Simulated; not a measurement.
**Ge2W: what a guessed cell relaxes into**

Aim: relax a trial structure of Ge2W and see where it ends.

Computed with an electronic-structure code (DFT PBE, scalar-relativistic, plane waves, PAW, unless a step's input says otherwise).

## 1. The starting structure

Symmetry: Pmmn, No. 59, orthorhombic system. The conventional cell has a = 4.627 Å, b = 5.568 Å, c = 5.217 Å, α = 90.00°, β = 90.00°, γ = 90.00°. Around Ge (site symmetry m) lie 1 W at 2.03 Å and 1 Ge at 2.11 Å. W (site symmetry mm2) is surrounded by 2 Ge at 2.03 Å.

Structure file:

```
CELL_PARAMETERS angstrom
4.62697 0.00000 0.00000
0.00000 5.56763 0.00000
0.00000 0.00000 5.21664
ATOMIC_POSITIONS crystal
Ge 0.00000 0.81030 0.98893
Ge 0.00000 0.18970 0.98893
Ge 0.50000 0.31030 0.01107
Ge 0.50000 0.68970 0.01107
W 0.00000 0.00000 0.32145
W 0.50000 0.50000 0.67855
```

Recipe of the guess: random cell by space group and Wyckoff sites (Pmmn, No. 59). The dimensions are guesses.

## 2. The guess as it stands, on a coarse mesh

Contents of input.yaml:

```yaml
crystal:
  lattice:
    - [4.62696784, 0.0, 0.0]
    - [0.0, 5.56763196, 0.0]
    - [0.0, 0.0, 5.21663817]
  atoms:
    - { symbol: Ge, position: [0.0, 0.81030212, 0.98893289] }
    - { symbol: Ge, position: [0.0, 0.18969788, 0.98893289] }
    - { symbol: Ge, position: [0.5, 0.31030212, 0.01106711] }
    - { symbol: Ge, position: [0.5, 0.68969788, 0.01106711] }
    - { symbol: W, position: [0.0, 0.0, 0.32145438] }
    - { symbol: W, position: [0.5, 0.5, 0.67854562] }
basis:
  ecutwfc: 420
kpoints:
  mp_grid: { grid: [4, 4, 4] }
hamiltonian:
  xc: pbe
scf:
  occupations: { method: gaussian, width: 0.1 }
  lower_state_search: "off"
output:
  forces: true
  stress: true
  eigenvalues: true
```

Command:

```
$ dft run input.yaml --threads 1 --pin off --max-ram 2560MiB --backend cpu --events-out ev --progress --plain --runs-dir out
```

Log, cut to the lines that bear on the results:

```text
Warning: RAYON_NUM_THREADS=1 ignored (pool sized by the plan → 1); use --threads N
[...]
Pseudopotentials: kind: paw
Pseudopotential: Ge, paw, valence charge 14, recommended cutoff 420 eV (normal), Ge.paw
Pseudopotential: W, paw, valence charge 14, recommended cutoff 420 eV (normal), W.paw
Functional definition: PBE
[...]
Crystal: 6 atoms, lattice volume = 134.387 Å³
Basis set: ecut = 420 eV, 2605 PW (Γ), exchange–correlation on 64×80×72 points (8 copies of the dense FFT grid, shifted against one another)
Bands: 51, of which v1, the nominal top of the filled ones, is band 42 counted from 1 (41 counted from 0)
Symmetry: 8 space group operations
Space group: Pmmn (ITA 59), of the structure as read, at distance tolerance 5.1e-5 Å
[...]
SCF converged after 8 iterations
Free energy (F): -37928.898697 eV
[...]
E sigma→0 (E₀):  -37928.874962 eV
Entropy (-TS):   -0.047469 eV (-7.912 meV/atom)
Fermi energy:    10.766297 eV
[...]
--- Forces (eV/Å), atoms counted from 1 ---
  atom   1  Ge    -0.00000000   -10.53276006   -10.50796360
  atom   2  Ge    -0.00000000    10.53276006   -10.50796360
  atom   3  Ge    -0.00000000   -10.53276006    10.50796360
  atom   4  Ge    -0.00000000    10.53276006    10.50796360
  atom   5  W      0.00000000     0.00000000    18.17090050
  atom   6  W      0.00000000    -0.00000000   -18.17090050
[...]
--- Stress (GPa, compression-positive) ---
       12.287519       0.000000      -0.000000
        0.000000      51.707883       0.000000
       -0.000000       0.000000      61.460055
  P = ⅓ Tr σ = 41.8185 GPa (418.185 kbar)
--- Band table (eV; the first three rows and the last of 27) ---
[...]
```

Wall time 10 s (1 thread of Arm Neoverse V2, shared host); peak memory 0.44 GiB.

The probe gives pressure 41.8 GPa, largest force 18.17 eV/Å, gap on this mesh none (metal). A guess like this is first relaxed loosely on the coarse mesh.

(Part 1 of 4 ends here.)
